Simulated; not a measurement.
# BrHSSn: atomisation energy from a Python script

How much energy holds BrHSSn together? The task is an atomisation energy, for BrHSSn.

All numbers are computed with the Python package of the program. Level of theory: PBE/def2-SVPD.

**1. Starting point**

Bond lengths: S1–Sn2 2.401 Å, Sn2–Br3 2.492 Å, S1–H4 1.418 Å. Angles: S1–Sn2–Br3 108.1°, Sn2–S1–H4 95.3°.

No structure file is read: the coordinates are typed or built in the script.

**2. Script**

tae_brhssn.py reads:

```python
"""Atomisation energy of BrHSSn at the given geometry."""

from collections import Counter

import dft as az


def single_point(molecule, charge=0, unpaired=0):
    calc = molecule.calculation().basis(gaussian="def2-SVPD").functional("pbe")
    if charge:
        calc = calc.charge(charge)
    if unpaired:
        calc = calc.spin("collinear", total=unpaired)
    return calc.run(threads=1).report["free_energy_ev"]

GEOMETRY = """
S    -0.04040    1.27270   -0.94740
Sn   -1.16670   -0.63210   -0.01650
Br    0.56060   -2.27090    0.71960
H     0.70210    1.56990    0.22390
"""

mol = az.Crystal.molecule()
for line in GEOMETRY.strip().splitlines():
    symbol, *xyz = line.split()
    mol = mol.atom(symbol, [float(v) for v in xyz])

# unpaired electrons of the ground-state atoms
unpaired = {"S": 2, "Sn": 2, "Br": 1, "H": 1}
counts = Counter(site.symbol for site in mol.cartesian_sites)
atom_energy = {s: single_point(az.Crystal.molecule().atom(s, (0, 0, 0)), 0, unpaired[s]) for s in counts}
whole = single_point(mol, 0, 0)
for s, e in atom_energy.items():
    print(f"{s:2s} x{counts[s]}  {e:14.5f} eV")
print(f"BrHSSn: {whole:.5f} eV")
split = sum(counts[s] * e for s, e in atom_energy.items()) - whole
print(f"atomisation energy (no zero-point term): {96.485332 * split:.1f} kJ/mol, {split / sum(counts.values()):.3f} eV an atom")
```

**3. The run**

Launch:

```
$ python tae_brhssn.py
```

Standard output:

```text
S  x1    -10824.89041 eV
Sn x1     -5829.88663 eV
Br x1    -70026.10642 eV
H  x1       -13.56840 eV
BrHSSn: -86704.84875 eV
atomisation energy (no zero-point term): 1003.1 kJ/mol, 2.599 eV an atom
```

It took 4.1 s on 1 thread of Intel Xeon at 2.60GHz (Ice Lake), shared host; peak memory 0.22 GiB.

**4. What each run gave**

The 5 runs, in the order started:

| run | system | unpaired or total moment | energy (eV) | <S²> | SCF cycles | CPU time (s) |
| --- | --- | --- | --- | --- | --- | --- |
| 1 | S | 2 | -10824.8904 | 2.00 | 35 | 0.43 |
| 2 | Sn | 2 | -5829.8866 | 2.00 | 22 | 0.58 |
| 3 | Br | 1 | -70026.1064 | 0.75 | 28 | 0.63 |
| 4 | H | 1 | -13.5684 | 0.75 | 6 | 0.04 |
| 5 | BrHSSn | not set | -86704.8488 | 0.00 | 16 | 1.9 |

Totals carry meaning only in balanced differences at one level of theory.

**5. Results**

```
                         quantity          value
atomisation energy, no zero point  1003.1 kJ/mol
                    runs compared              5
```

Zero-point motion and spin-orbit terms of the atoms are left out, and both would lower it. 1003.1 kJ/mol from the electronic energies, without the zero-point term. Caveats:
- The geometry is a force-field or estimated start, not a minimum of this method, and the basis set is short of its limit. All parts are taken at fixed geometry, without zero-point energy.
- def2 sets replace the cores of elements past krypton by effective core potentials.
- This functional overbinds, so such energies come out a few per cent too high (LDA far more).
- The spin-orbit lowering of heavy atoms is left out.
